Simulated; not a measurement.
**CH3AlBr2: ladder of methods at one geometry in Python**

How do the methods compare on CH3AlBr2, in result and in cost? Wanted for CH3AlBr2: a ladder of methods at one geometry.

All numbers are computed with an electronic-structure code through its Python package. The levels of theory stand in the script.

## (1) The structure

Bond lengths: C1–Al2 1.941 Å, Al2–Br3 2.342 Å, Al2–Br4 2.316 Å, C1–H5 1.170 Å, C1–H6 1.131 Å, C1–H7 1.116 Å. Angles: C1–Al2–Br3 118.9°, C1–Al2–Br4 121.9°, Br3–Al2–Br4 119.2°, Al2–C1–H5 109.6°, Al2–C1–H6 112.8°, Al2–C1–H7 113.2°, H5–C1–H6 105.3°, H5–C1–H7 107.1°, H6–C1–H7 108.4°.

The script reads ch3albr2.xyz:

```xyz
7

C    -0.11040    0.96450   -0.10970
Al    0.12850   -0.94970    0.10490
Br    1.97010   -1.72930    1.32360
Br   -1.31760   -2.48070   -0.85890
H    -1.07440    1.17180   -0.73910
H    -0.27480    1.49920    0.87350
H     0.73980    1.45610   -0.64000
```

## (2) The script

Input file methods_ch3albr2.py:

```python
import dft as az

SETTINGS = {
    "basis": "def2-SVP",
}


def main() -> None:
    geometry = az.Crystal.molecule_from_extxyz("ch3albr2.xyz")

    setup = geometry.calculation().basis(gaussian=SETTINGS["basis"])

    methods = ["mp2", "ccsd", "ccsd_t"]
    reports = [setup.correlation(m).run(threads=1, pin="off").report for m in methods]
    print(f"Hartree-Fock reference {reports[0]['reference_energy_ev'] / 27.211386246:.6f} Ha")
    best = reports[-1]["free_energy_ev"] - reports[-1]["reference_energy_ev"]
    for method, each in zip(methods, reports):
        gained = each["free_energy_ev"] - each["reference_energy_ev"]
        print(f"{method:8s} total {each['free_energy_ev'] / 27.211386246:.6f} Ha  correlation {gained:9.4f} eV  ({100 * gained / best:.1f} % of the last)")


if __name__ == "__main__":
    main()
```

## (3) The run

Launch:

```
$ python methods_ch3albr2.py
```

Log:

```text
Hartree-Fock reference -5425.782968 Ha
mp2      total -5426.444239 Ha  correlation  -17.9941 eV  (94.3 % of the last)
ccsd     total -5426.467845 Ha  correlation  -18.6365 eV  (97.7 % of the last)
ccsd_t   total -5426.484141 Ha  correlation  -19.0799 eV  (100.0 % of the last)
```

It took 40 s on 1 thread of Arm Neoverse V2, shared host; peak memory 0.54 GiB.

## (4) Run by run

One row for each of the 3 runs:

| run | method | energy (eV) | iterations in all | CPU time (s) |
| --- | --- | --- | --- | --- |
| 1 | mp2 | -147661.0701 | 12 | 2.8 |
| 2 | ccsd | -147661.7125 | 18 | 12 |
| 3 | ccsd_t | -147662.1559 | 18 | 24 |

Correlation energies (total less mean field):

| method | correlation (eV) | share of the last | miss against the last (eV) | CPU time (s) |
| --- | --- | --- | --- | --- |
| mp2 | -17.994 | 94.3 % | +1.086 | 2.8 |
| ccsd | -18.636 | 97.7 % | +0.443 | 12 |
| ccsd_t | -19.080 | 100.0 % | +0.000 | 24 |

## (5) Summary of results

| quantity | value |
| --- | --- |
| runs compared | 3 |
| correlation energy, last run | -19.080 eV |

In words: mp2 catches 94 % of the correlation energy of ccsd_t. In CPU time, run 3 (ccsd_t) cost about 8.4 times as much as run 1 (mp2). What to keep in mind:
- The geometry is a force-field or estimated start, not a minimum of this method, and the basis set is short of its limit. A lower total doesn't mark the better method: functionals have no common bound, and MP2 and coupled cluster aren't variational.
- Inner cores stay frozen; a filled d shell under the valence of the heavier atoms is correlated with it.
